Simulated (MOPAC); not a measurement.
**C3H2BrF (SMILES FC1=CC1Br): PM3(6 orbitals) (COSMO ε = 10, active occupied 3, ci CISDT, root 1, solvent radius 0.5 angstrom)**

What is the energy change on altering one bond length of C3H2BrF at PM3(6 orbitals) (COSMO ε = 10, active occupied 3, ci CISDT, root 1, solvent radius 0.5 angstrom)? 

The results are computed with MOPAC 23.2.5.

5 further runs of the same task are left out: 1 that didn't finish, 4 set aside as unsound or not needed.

### 1 Starting point

C3H2BrF has 7 atoms, charge 0, and is taken as a singlet. SMILES: `FC1=CC1Br`. Geometry: relaxed at GFN2-xTB.

Bond lengths: F1–C2 1.306 Å, C2–C3 1.301 Å, C2–C4 1.471 Å, C3–C4 1.505 Å, C4–Br5 1.968 Å, C3–H6 1.061 Å, C4–H7 1.081 Å. Some angles: F1–C2–C3 150.2°, F1–C2–C4 144.4°, C3–C2–C4 65.4°, C2–C3–C4 62.7°, C2–C4–C3 51.8°, C2–C4–Br5 120.1°, C3–C4–Br5 119.8°, C2–C3–H6 151.9°, C4–C3–H6 145.2°, C2–C4–H7 123.6°.

### 2 The excited states at PM3(6 orbitals) (COSMO ε = 10, active occupied 3, ci CISDT, root 1, solvent radius 0.5 angstrom)

c3h2brf.mop reads:

```
PM3 NSPA=12 C.I.=(6,3) RSOLV=0.5 GEO-OK MECI 1SCF CISDT EPS=10 AUX(PRECISION=6) T=10M THREADS=1
PM3 excited

F     0.000000  0    0.000000  0    0.000000  0   0   0   0
C     1.306285  1    0.000000  0    0.000000  0   1   0   0
C     1.301148  1  150.197640  1    0.000000  0   2   1   0
C     1.470655  1   65.441980  1  179.846650  1   2   3   1
Br    1.968270  1  120.074380  1 -105.998360  1   4   2   3
H     1.061290  1  151.927530  1   -4.297880  1   3   2   1
H     1.081496  1  123.632130  1  108.161500  1   4   2   3
```

Launch:

```
$ mopac c3h2brf.mop
```

c3h2brf.out:

```text
MOPAC v23.2.5
PM3 CALCULATION RESULTS

 *  PM3        - The PM3 Hamiltonian to be used
 *  GEO-OK     - OVERRIDE INTERATOMIC DISTANCE AND OTHER SAFETY CHECKS
 *  CISDT      - C.I. USES 1, 2 AND 3 ELECTRON EXCITATIONS
 *  C.I.=(N,M) - 3 DOUBLY FILLED LEVELS USED IN A C.I. INVOLVING 6 M.O.'S
 *  EPS=10     - USE COSMO IMPLICIT SOLVATION MODEL
 *  RSOLV=  0.500
 *  NSPA=   12
 *  1SCF       - DO 1 SCF AND THEN STOP
 *  THREADS=1  - MULTI-THREADING NOT USED
 *  AUX        - OUTPUT AUXILIARY INFORMATION
 *  MECI       - M.E.C.I. WORKING TO BE PRINTED
PM3 NSPA=12 C.I.=(6,3) RSOLV=0.5 GEO-OK MECI 1SCF CISDT EPS=10 AUX(PRECISION=6) T=10M THREADS=1
 PM3 excited

  ATOM    CHEMICAL      BOND LENGTH      BOND ANGLE     TWIST ANGLE
 NUMBER    SYMBOL       (ANGSTROMS)      (DEGREES)       (DEGREES)
   (I)                     NA:I           NB:NA:I       NC:NB:NA:I       NA    NB    NC
     1       F          0.00000000       0.0000000       0.0000000        0     0     0
     2       C          1.30628500  *    0.0000000       0.0000000        1     0     0
     3       C          1.30114800  *  150.1976400  *    0.0000000        2     1     0
     4       C          1.47065500  *   65.4419800  *  179.8466500  *     2     3     1
     5      Br          1.96827000  *  120.0743800  * -105.9983600  *     4     2     3
     6       H          1.06129000  *  151.9275300  *   -4.2978800  *     3     2     1
     7       H          1.08149600  *  123.6321300  *  108.1615000  *     4     2     3

          CARTESIAN COORDINATES

    NO.       ATOM           X           Y           Z

     1         F          0.0000      0.0000      0.0000
     2         C          1.3063      0.0000      0.0000
     3         C          2.4353      0.6467      0.0000
     4         C          2.5015     -0.8569     -0.0036
     5        Br          3.0274     -1.8094     -1.6438
     6         H          3.0004      1.5443     -0.0374
     7         H          2.8259     -1.4360      0.8503

           Empirical Formula: C3 H2 F Br  =     7 atoms

      MOLECULAR POINT GROUP   :   C1

      RHF CALCULATION, NO. OF DOUBLY OCCUPIED LEVELS = 14

 -------------------------------------------------------------------------------
 PM3 NSPA=12 C.I.=(6,3) RSOLV=0.5 GEO-OK MECI 1SCF CISDT EPS=10 AUX(PRECISION=6) T=10M THREADS=1
 PM3 excited

     1SCF WAS SPECIFIED, SO BFGS WAS NOT USED
     SCF FIELD WAS ACHIEVED

                              PM3 CALCULATION

          FINAL HEAT OF FORMATION =         29.68660 KCAL/MOL =     124.20872 KJ/MOL
          VAN DER WAALS AREA      =        118.63 SQUARE ANGSTROMS

          DIELECTRIC ENERGY       =         -0.14190 EV
          COSMO AREA              =        118.63 SQUARE ANGSTROMS
          COSMO VOLUME            =        102.58 CUBIC ANGSTROMS

          IONIZATION POTENTIAL    =         10.504163 EV          STATE:   1 SINGLET A
          HOMO LUMO ENERGIES (EV) =        -10.504 -0.480
          NO. OF FILLED LEVELS    =         14
          MOLECULAR WEIGHT        =        136.9512         POINT GROUP:  C1

          MOLECULAR DIMENSIONS (Angstroms)

            Atom       Atom       Distance
           Br     5    F     1     3.89113
            H     6    H     7     2.98913
           Br     5    H     6     1.96677

          SCF CALCULATIONS        =          2

          WALL-CLOCK TIME         =      0.059 SECONDS
          COMPUTATION TIME        =      0.059 SECONDS

  ATOM    CHEMICAL      BOND LENGTH      BOND ANGLE     TWIST ANGLE
 NUMBER    SYMBOL       (ANGSTROMS)      (DEGREES)       (DEGREES)
   (I)                     NA:I           NB:NA:I       NC:NB:NA:I       NA    NB    NC
     1       F          0.00000000       0.0000000       0.0000000        0     0     0
     2       C          1.30628500  *    0.0000000       0.0000000        1     0     0
     3       C          1.30114800  *  150.1976400  *    0.0000000        2     1     0
     4       C          1.47065500  *   65.4419800  *  179.8466500  *     2     3     1
     5      Br          1.96827000  *  120.0743800  * -105.9983600  *     4     2     3
     6       H          1.06129000  *  151.9275300  *   -4.2978800  *     3     2     1
     7       H          1.08149600  *  123.6321300  *  108.1615000  *     4     2     3

                             CARTESIAN COORDINATES

   1    F        0.000000000     0.000000000     0.000000000
   2    C        1.306285000     0.000000000     0.000000000
   3    C        2.435349648     0.646683182     0.000000000
   4    C        2.501481039    -0.856924583    -0.003580088
   5   Br        3.027365179    -1.809364648    -1.643821103
   6    H        3.000410563     1.544258669    -0.037428221
   7    H        2.825877400    -1.436037056     0.850252064

           Empirical Formula: C3 H2 F Br  =     7 atoms

      MOLECULAR POINT GROUP   :   C1

                  EIGENVALUES
 -37.73344 -26.77766 -22.65432 -20.33267 -19.60041 -18.77029 -18.45551 -18.13224
 -15.06335 -13.94394 -13.11492 -11.33106 -11.20832 -10.50416  -0.48014   0.15542
   1.09439   2.10626   2.73879   3.46138   4.06994   4.97835

              NET ATOMIC CHARGES AND DIPOLE CONTRIBUTIONS

[... 8 lines left out ...]
 DIPOLE           X         Y         Z       TOTAL
[... 640 lines left out ...]
            206        0   1   1   0   0   1
         14.4259       1   1   0   0   0   1

            207        0   1   1   0   0   1
         12.0743       1   0   1   1   0   0

            208        0   1   1   0   0   1
         19.2636       1   0   1   0   1   0

            209        0   1   1   0   0   1
         20.5101       1   0   1   0   0   1

            210        0   1   1   0   0   1
         18.1178       1   0   0   1   1   0

            211        0   1   1   0   0   1
         19.3314       1   0   0   1   0   1

            212        0   1   1   0   0   1
         27.1173       1   0   0   0   1   1

            213        0   1   1   0   0   1
         13.2285       0   1   1   1   0   0

            214        0   1   1   0   0   1
         20.7836       0   1   1   0   1   0

            215        0   1   1   0   0   1
         22.0390       0   1   1   0   0   1

            216        0   1   1   0   0   1
         19.3470       0   1   0   1   1   0

            217        0   1   1   0   0   1
         20.5694       0   1   0   1   0   1

            218        0   1   1   0   0   1
         28.7212       0   1   0   0   1   1

            219        0   1   1   0   0   1
         26.0888       0   0   1   1   1   0

            220        0   1   1   0   0   1
         27.3440       0   0   1   1   0   1

            221        0   1   1   0   0   1
         38.2788       0   0   1   0   1   1

            222        0   1   0   1   1   0
          8.2717       1   1   1   0   0   0

            223        0   1   0   1   1   0
         11.8321       1   1   0   1   0   0

            224        0   1   0   1   1   0
         13.3033       1   1   0   0   1   0

            225        0   1   0   1   1   0
         13.5575       1   1   0   0   0   1

            226        0   1   0   1   1   0
         13.5894       1   0   1   1   0   0

            227        0   1   0   1   1   0
         17.8436       1   0   1   0   1   0

            228        0   1   0   1   1   0
         18.1306       1   0   1   0   0   1

            229        0   1   0   1   1   0
         14.4312       0   1   1   1   0   0

            230        0   1   0   1   1   0
         19.0512       0   1   1   0   1   0

            231        0   1   0   1   1   0
         19.3470       0   1   1   0   0   1

            232        0   1   0   1   0   1
          8.8521       1   1   1   0   0   0

            233        0   1   0   1   0   1
         13.4001       1   1   0   1   0   0

            234        0   1   0   1   0   1
         13.4081       1   1   0   0   1   0

            235        0   1   0   1   0   1
         15.6096       1   1   0   0   0   1

            236        0   1   0   1   0   1
         14.2394       1   0   1   1   0   0

            237        0   1   0   1   0   1
         17.0305       1   0   1   0   1   0

            238        0   1   0   1   0   1
         19.2647       1   0   1   0   0   1

            239        0   1   0   1   0   1
         15.1695       0   1   1   1   0   0

            240        0   1   0   1   0   1
         18.3264       0   1   1   0   1   0

            241        0   1   0   1   0   1
         20.5694       0   1   1   0   0   1

            242        0   1   0   0   1   1
         12.7506       1   1   1   0   0   0

            243        0   1   0   0   1   1
         12.9004       1   1   0   1   0   0

            244        0   1   0   0   1   1
         19.0504       1   1   0   0   1   0

            245        0   1   0   0   1   1
         19.7887       1   1   0   0   0   1

            246        0   1   0   0   1   1
         17.3413       1   0   1   1   0   0

            247        0   1   0   0   1   1
         26.2743       1   0   1   0   1   0

            248        0   1   0   0   1   1
         27.0454       1   0   1   0   0   1

            249        0   1   0   0   1   1
         18.6424       0   1   1   1   0   0

            250        0   1   0   0   1   1
         27.9413       0   1   1   0   1   0

            251        0   1   0   0   1   1
         28.7212       0   1   1   0   0   1

            252        0   0   1   1   1   0
         11.2595       1   1   1   0   0   0

            253        0   0   1   1   1   0
         12.3908       1   1   0   1   0   0

            254        0   0   1   1   1   0
         17.4635       1   1   0   0   1   0

            255        0   0   1   1   1   0
         16.7998       1   1   0   0   0   1

            256        0   0   1   1   1   0
         17.6153       1   0   1   1   0   0

            257        0   0   1   1   1   0
         25.4710       1   0   1   0   1   0

            258        0   0   1   1   1   0
         24.8401       1   0   1   0   0   1

            259        0   0   1   1   1   0
         18.4894       0   1   1   1   0   0

            260        0   0   1   1   1   0
         26.7110       0   1   1   0   1   0

            261        0   0   1   1   1   0
         26.0888       0   1   1   0   0   1

            262        0   0   1   1   0   1
         11.8726       1   1   1   0   0   0

            263        0   0   1   1   0   1
         13.9915       1   1   0   1   0   0

            264        0   0   1   1   0   1
         17.6010       1   1   0   0   1   0

            265        0   0   1   1   0   1
         18.8846       1   1   0   0   0   1

            266        0   0   1   1   0   1
         18.2980       1   0   1   1   0   0

            267        0   0   1   1   0   1
         24.6906       1   0   1   0   1   0

            268        0   0   1   1   0   1
         26.0069       1   0   1   0   0   1

            269        0   0   1   1   0   1
         19.2604       0   1   1   1   0   0

            270        0   0   1   1   0   1
         26.0189       0   1   1   0   1   0

            271        0   0   1   1   0   1
         27.3440       0   1   1   0   0   1

            272        0   0   1   0   1   1
         18.5542       1   1   1   0   0   0

            273        0   0   1   0   1   1
         16.2749       1   1   0   1   0   0

            274        0   0   1   0   1   1
         26.0264       1   1   0   0   1   0

            275        0   0   1   0   1   1
         25.8468       1   1   0   0   0   1

            276        0   0   1   0   1   1
         24.1830       1   0   1   1   0   0

            277        0   0   1   0   1   1
         36.7175       1   0   1   0   1   0

            278        0   0   1   0   1   1
         36.5707       1   0   1   0   0   1

            279        0   0   1   0   1   1
         25.5164       0   1   1   1   0   0

            280        0   0   1   0   1   1
         38.4168       0   1   1   0   1   0

            281        0   0   1   0   1   1
         38.2788       0   1   1   0   0   1

            282        0   0   0   1   1   1
         17.4545       1   1   1   0   0   0

  STATE       ENERGY (EV)        Q.N.  SPIN   SYMMETRY              POLARIZATION
         ABSOLUTE     RELATIVE                                X           Y           Z

    1+   -0.190521    0.000000     1+  SINGLET     A
    2     2.914889    3.105410     1   TRIPLET     A
    3     3.119991    3.310512     2   TRIPLET     A
[... 276 lines of this table left out ...]
  282    33.167590   33.358111   120   SINGLET     A
           The "+" symbol indicates the root used.

 *                    *
 * JOB ENDED NORMALLY *
 *                    *

 TOTAL JOB TIME:             0.36 SECONDS

 == MOPAC DONE ==
```

It took 0.38 s on 1 thread of Arm Neoverse N1, shared host.

The roots found:

| excited state | energy (eV) | label |
| --- | --- | --- |
| 1 | 3.105 | triplet |
| 2 | 3.311 | triplet |
| 3 | 3.350 | triplet |
| 4 | 3.546 | singlet |
| 5 | 3.579 | singlet |
| 6 | 3.693 | triplet |
| 7 | 4.260 | singlet |
| 8 | 4.529 | triplet |
| 9 | 4.978 | singlet |
| 10 | 4.991 | triplet |
| 11 | 5.128 | singlet |
| 12 | 5.166 | singlet |
| 13 | 5.298 | singlet |
| 14 | 5.899 | triplet |
| 15 | 6.204 | singlet |
| 16 | 6.234 | singlet |
| 17 | 6.249 | quintet |
| 18 | 6.380 | quintet |
| 19 | 6.617 | triplet |
| 20 | 6.678 | triplet |

(Continued in part 2 of 2.)
